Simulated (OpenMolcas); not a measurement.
# Dy³⁺ with 6 ligands (fluoride): CASSCF levels and susceptibility

Which state of Dy³⁺ lies lowest among these ligands, how large is the field, and what χT follows?

The numbers are computed with OpenMolcas 26.06 (state-averaged CASSCF, spin-orbit coupling by RASSI with atomic mean-field integrals), except any that are marked as measured or tabulated.

## (1) What is computed

* Species: Dy³⁺ (dysprosium, Z = 66, 63 electrons)
* Basis: ANO-RCC-VDZP [7s6p4d2f1g], 152 functions with the ligands
* Scalar Hamiltonian: DKH2, point nucleus
* Inactive shells: 1s 2s 2p 3s 3p 3d 4s 4p 4d 5s 5p of the metal, and all ligand shells
* Active space: 9 electrons in 7 orbitals (4f)
* Some configurations of this space: 4f9
* Orbitals: optimised for the highest spin of each parity, averaged over all roots

The outer shells:

4f9
```
4f [↑↓][↑↓][↑ ][↑ ][↑ ][↑ ][↑ ]
```

Dy³⁺ is taken with 6 ligands (fluoride) in octahedron coordination (Oh) at 2.27 Å. A charge of +0.5 e stands 2.8 Å behind each ligand. Ligand basis ANO-RCC-VDZP. The distances are assumed, not relaxed.

```xyz
7

Dy    0.0000    0.0000    0.0000
F     2.2700    0.0000    0.0000
F     0.0000    2.2700    0.0000
F    -2.2700    0.0000    0.0000
F     0.0000   -2.2700    0.0000
F     0.0000    0.0000    2.2700
F     0.0000    0.0000   -2.2700
```

The work runs as a chain of OpenMolcas steps in one folder; each step below is one input file. Labels, J, g values, rates, χT and fits are worked out afterwards by a script from the matrices that RASSI stores. The input lists half of the charges; inversion (Group=XYZ) makes the rest.

## (2) GATEWAY and SEWARD: basis and integrals

Input file a.inp:

```
&GATEWAY
Coord
7

Dy 0.0 0.0 0.0
F 2.270000 0.000000 0.000000
F 0.000000 2.270000 0.000000
F -2.270000 0.000000 0.000000
F 0.000000 -2.270000 0.000000
F 0.000000 0.000000 2.270000
F 0.000000 0.000000 -2.270000
Basis=Dy.ANO-RCC-VDZP,F.ANO-RCC-VDZP
Group=XYZ
NoMove
AngMom=0.0 0.0 0.0
AMFI
RICD
XField
3 Angstrom 0
5.070000 0.000000 0.000000 0.500000
0.000000 5.070000 0.000000 0.500000
0.000000 0.000000 5.070000 0.500000
&SEWARD
```

On the command line:

```bash
$ OMP_NUM_THREADS=1 MOLCAS_MEM=2457 MOLCAS_PROJECT=a pymolcas a.inp > a.log
```

The log of the run:

```text
Basis set label: DY.ANO-RCC...7S6P4D2F1G.

      Electronic valence basis set:
      ------------------
      Associated Effective Charge  66.000000 au
      Associated Actual Charge     66.000000 au
      Nuclear Model: Point charge

      Shell  nPrim  nBasis  Cartesian Spherical Contaminant
         s      25       7        X
         p      22       6        X
         d      15       4                 X
         f      11       2                 X
         g       4       1                 X
                  Relativistic Douglas-Kroll-Hess integrals:
                    - DKH order of Hamiltonian: 2
                    - DKH order of Properties : 0
                  Atomic mean-field integrals
```

## (3) CASSCF: sextets of odd parity, 21 roots

Input file a.inp:

```
&RASSCF
FileOrb=start.orb
Symmetry=2
Spin=6
nActEl=9 0 0
Inactive=30 27
Ras2=0 7
CIRoot=21 21 1
SDav=21
CIMx=300
Iter=150 100
PrWF=0.3
OrbListing=Nothing
MaxOrb=0
LevShft=1.0
>>> COPY $Project.JobIph JOB001
```

start.orb holds start orbitals that the driver prepared beforehand, or those of the step before.

The log of the run, cut to the lines that bear on the results:

```text
[...]
      Number of active orbitals                  7
[...]
      Spin quantum number                      2.5
[...]
      Active orbitals                            0   7
[...]
      Number of CSFs                            21
      Number of root(s) required                21
[...]
      Convergence after 14 iterations
[...]
      Natural orbitals and occupation numbers for root  1
      sym 2:   1.000000   1.045954   1.334380   1.045954   1.619665   1.619665   1.334380
      Natural orbitals and occupation numbers for root  2
      sym 2:   1.045952   1.334386   1.619663   1.000000   1.619663   1.334386   1.045952
      Natural orbitals and occupation numbers for root  3
      sym 2:   1.624566   1.000000   1.324114   1.051321   1.324114   1.624566   1.051321
::    RASSCF root number  1 Total energy: -12744.98610973
::    RASSCF root number  2 Total energy: -12744.98610973
::    RASSCF root number  3 Total energy: -12744.98610973
[...]
::    RASSCF root number 18 Total energy: -12744.94964745
::    RASSCF root number 19 Total energy: -12744.82665015
::    RASSCF root number 20 Total energy: -12744.82665015
::    RASSCF root number 21 Total energy: -12744.82665015
```

## (4) Reference wave functions, quartets of odd parity, 162 roots

Input file a.inp:

```
&RASSCF
FileOrb=start.orb
Symmetry=2
Spin=4
nActEl=9 0 0
Inactive=30 27
Ras2=0 7
CIRoot=162 162 1
SDav=224
CIMx=300
Iter=150 100
PrWF=0.3
OrbListing=Nothing
MaxOrb=0
CIOnly
LevShft=1.0
>>> COPY $Project.JobIph JOB002
```

On the command line:

```bash
$ OMP_NUM_THREADS=1 MOLCAS_MEM=2457 MOLCAS_PROJECT=a pymolcas a.inp > a.log
```

The log of the run, cut to the lines that bear on the results:

```text
[...]
      Number of active orbitals                  7
[...]
      Spin quantum number                      1.5
[...]
      Active orbitals                            0   7
[...]
      Number of CSFs                           224
      Number of root(s) required               162
[...]
      Natural orbitals and occupation numbers for root  1
      sym 2:   1.154786   1.377331   1.473516   1.206297   1.357299   1.373020   1.057750
      Natural orbitals and occupation numbers for root  2
      sym 2:   1.112520   1.373019   1.364362   1.074872   1.473516   1.363466   1.238245
      Natural orbitals and occupation numbers for root  3
      sym 2:   1.155220   1.013981   1.454536   1.155210   1.469627   1.375725   1.375701
::    RASSCF root number  1 Total energy: -12744.87306430
::    RASSCF root number  2 Total energy: -12744.87306430
::    RASSCF root number  3 Total energy: -12744.87299582
[...]
::    RASSCF root number 27 Total energy: -12744.87003919
::    RASSCF root number 28 Total energy: -12744.87000739
::    RASSCF root number 29 Total energy: -12744.87000739
::    RASSCF root number 30 Total energy: -12744.87000739
```

CIOnly: the orbitals of an earlier block are kept, and only the CI is solved.

## (5) Reference wave functions, doublets of odd parity, 162 roots

Input file a.inp:

```
&RASSCF
FileOrb=start.orb
Symmetry=2
Spin=2
nActEl=9 0 0
Inactive=30 27
Ras2=0 7
CIRoot=162 162 1
SDav=490
CIMx=300
Iter=150 100
PrWF=0.3
OrbListing=Nothing
MaxOrb=0
CIOnly
LevShft=1.0
>>> COPY $Project.JobIph JOB003
```

The log of the run, cut to the lines that bear on the results:

```text
[...]
      Number of active orbitals                  7
[...]
      Spin quantum number                      0.5
[...]
      Active orbitals                            0   7
[...]
      Number of CSFs                           490
      Number of root(s) required               162
[...]
      Natural orbitals and occupation numbers for root  1
      sym 2:   1.334312   1.125499   1.434780   1.174257   1.505642   1.399131   1.026380
      Natural orbitals and occupation numbers for root  2
      sym 2:   1.089500   1.334312   1.460680   1.043788   1.384210   1.493283   1.194227
      Natural orbitals and occupation numbers for root  3
      sym 2:   1.411604   1.207596   1.387161   1.207883   1.489522   1.411986   0.884248
::    RASSCF root number  1 Total energy: -12744.81685090
::    RASSCF root number  2 Total energy: -12744.81685090
::    RASSCF root number  3 Total energy: -12744.81680746
[...]
::    RASSCF root number 27 Total energy: -12744.80774763
::    RASSCF root number 28 Total energy: -12744.80764129
::    RASSCF root number 29 Total energy: -12744.80764129
::    RASSCF root number 30 Total energy: -12744.80730932
```

CIOnly: the orbitals of an earlier block are kept, and only the CI is solved.

## (6) RASSI: spin-orbit coupling between the states

Input file a.inp:

```
&RASSI
NrOfJobIphs=3 21 108 41
1 2 3 4 5 6 7 8 9 10 11 12 13 14 15 16 17 18 19 20 21
1 2 3 4 5 6 7 8 9 10 11 12 13 14 15 16 17 18 19 20 21 22 23 24 25 26 27
28 29 30 31 32 33 34 35 36 37 38 39 40 41 42 43 44 45 46 47 48 49 50 51
52 53 54 55 56 57 58 59 60 61 62 63 64 65 66 67 68 69 70 71 72 73 74 75
76 77 78 79 80 81 82 83 84 85 86 87 88 89 90 91 92 93 94 95 96 97 98 99
100 101 102 103 104 105 106 107 108
1 2 3 4 5 6 7 8 9 10 11 12 13 14 15 16 17 18 19 20 21 22 23 24 25 26 27
28 29 30 31 32 33 34 35 36 37 38 39 40 41
IphNames
JOB001
JOB002
JOB003
EJob
SpinOrbit
DIPRint=1.0
SOCoupling=1000.0
Subsets=2
Property=9
'ANGMOM' 1 'ANGMOM' 2 'ANGMOM' 3 'MLTPL  1' 1 'MLTPL  1' 2 'MLTPL  1' 3
'AMFI' 1 'AMFI' 2 'AMFI' 3
SOProperty=3
'ANGMOM' 1 'ANGMOM' 2 'ANGMOM' 3
```

On the command line:

```bash
$ OMP_NUM_THREADS=1 MOLCAS_MEM=2457 MOLCAS_PROJECT=a pymolcas a.inp > a.log
```

The log of the run, cut to the lines that bear on the results:

```text
SPIN-FREE ENERGIES:
  (Shifted by EMIN (a.u.) =     -12744.9861097341)
 SF State       Relative EMIN(au)   Rel lowest level(eV)    D:o, cm**(-1)
     1             0.0000000000        0.0000000000              0.0000
     2             0.0000000000        0.0000000000              0.0000
     3             0.0000000000        0.0000000000              0.0000
     4             0.0013768966        0.0374672642            302.1939
     5             0.0013768966        0.0374672642            302.1939
     6             0.0013768966        0.0374672642            302.1939
     7             0.0023020233        0.0626412453            505.2357
     8             0.0023020233        0.0626412453            505.2357
     9             0.0026381431        0.0717875322            579.0055
    10             0.0026381431        0.0717875322            579.0055
[...]
Eigenvalues of complex Hamiltonian:
   -----------------------------------
  (Shifted by EMIN (a.u.) =     -12744.9861097341)
 SO State       Relative EMIN(au)   Rel lowest level(eV)    D:o, cm**(-1)
     1            -0.0285458166        0.0000000000              0.0000
     2            -0.0285458166        0.0000000000              0.0000
     3            -0.0283896315        0.0042500133             34.2787
     4            -0.0283896315        0.0042500133             34.2787
     5            -0.0283896314        0.0042500167             34.2787
     6            -0.0283896314        0.0042500167             34.2787
     7            -0.0277928735        0.0204886264            165.2519
     8            -0.0277928735        0.0204886264            165.2519
     9            -0.0270302507        0.0412406480            332.6283
    10            -0.0270302507        0.0412406480            332.6283
    11            -0.0270302508        0.0412406472            332.6283
[...]
```

These steps took 93 s in all on 1 thread of Arm Neoverse V2, shared host.

Spin-free states, with their symmetry labels:

| state | degeneracy | E (cm-1) |
| --- | --- | --- |
| 6T1 | 3 | 0 |
| 6T2 | 3 | 302 |
| 6E | 2 | 505 |
| 6T1 | 3 | 579 |
| 6T1 | 3 | 7635 |
| 6T2 | 3 | 7844 |
| 6A2 | 1 | 8003 |
| 4E | 2 | 24811 |
| 4T2 | 3 | 24826 |
| 4A2 | 1 | 24883 |
| 4T2 | 3 | 24926 |
| 4T1 | 3 | 24954 |
| 4T1 | 3 | 25112 |
| 4T2 | 3 | 25174 |
| 4A1 | 1 | 25178 |
| 4T1 | 3 | 25294 |
| 4T2 | 3 | 25349 |
| 4E | 2 | 25475 |
| 4T1 | 3 | 25482 |
| 4A1 | 1 | 25488 |
| 4A2 | 1 | 25553 |
| 4T1 | 3 | 25595 |
| 4T2 | 3 | 25614 |
| 4A2 | 1 | 25775 |

With spin-orbit coupling:

```tsv
E (cm-1)	Degeneracy	Label	2S+1	g
0.0	2	Γ6	6	6.62 6.62 6.62
34.3	4	Γ8	6	
165.3	2	Γ7	6	7.52 7.52 7.52
332.6	4	Γ8	6	
406.3	4	Γ8	6	
3682	4	Γ8	6	
3686	2	Γ7	6	4.68 4.68 4.68
3765	2	Γ7	6	3.82 3.82 3.82
3789	4	Γ8	6	
3826	2	Γ6	6	6.27 6.27 6.27
6268	2	Γ6	6	4.29 4.29 4.29
6273	4	Γ8	6	
6275	2	Γ7	6	4.41 4.41 4.41
6327	4	Γ8	6	
8203	4	Γ8	6	
8239	4	Γ8	6	
8333	2	Γ6	6	4.03 4.03 4.03
9748	4	Γ8	6	
9769	2	Γ7	6	2.06 2.06 2.06
9847	2	Γ6	6	2.29 2.29 2.29
9988	4	Γ8	6	
10022	2	Γ7	6	5.26 5.26 5.26
10149	4	Γ8	6	
10207	2	Γ6	6	5.05 5.05 5.05
```

The table of states holds 24 of 69 computed; the rest, higher up, is left out. Principal g values are given for doublets only; a zero marks a field direction without first-order Zeeman splitting.

Powder χT (cm³ K/mol): 4.89 at 2 K, 6.05 at 5 K, 7.95 at 10 K, 10.58 at 20 K, 12.55 at 50 K, 13.20 at 100 K, 13.49 at 150 K, 13.66 at 200 K, 13.77 at 250 K, 13.84 at 300 K.

The orbitals of the open shell are 100 to 100 % metal; the Mulliken charge of the metal is +2.44 e.

Stevens parameters of the J = 15/2 multiplet, 406 cm⁻¹ wide (cm⁻¹): B40 = -1.177e-02, B44 = -5.890e-02, B60 = 1.514e-05, B64 = -3.183e-04.

## (7) What came out

| quantity | value |
| --- | --- |
| method | CASSCF |
| spin-free ground state | 6T1, 3-fold in its orbital part |
| first state of the same spin within the active space | 6T2 at 302 cm⁻¹ |
| lowest level | 2-fold Γ6, g = 6.62, 6.62, 6.62 |
| next level | 34.3 cm⁻¹ |
| χT at 300 K | 13.84 cm³ K/mol |
| effective moment at 300 K | 10.52 μB |

In words: The spin-free ground state (6T1) is 3-fold and keeps the highest spin of the shell. The quartets, doublets rest on orbitals optimised for another spin in at least one step, which raises them against the optimised states. Not all states of the active space went into the spin-orbit step. High states of lower spin are left out of the spin-orbit mixing, and CASSCF puts spin-flip levels too high. Spin-orbit splittings of 6p shells come out too small at this level.
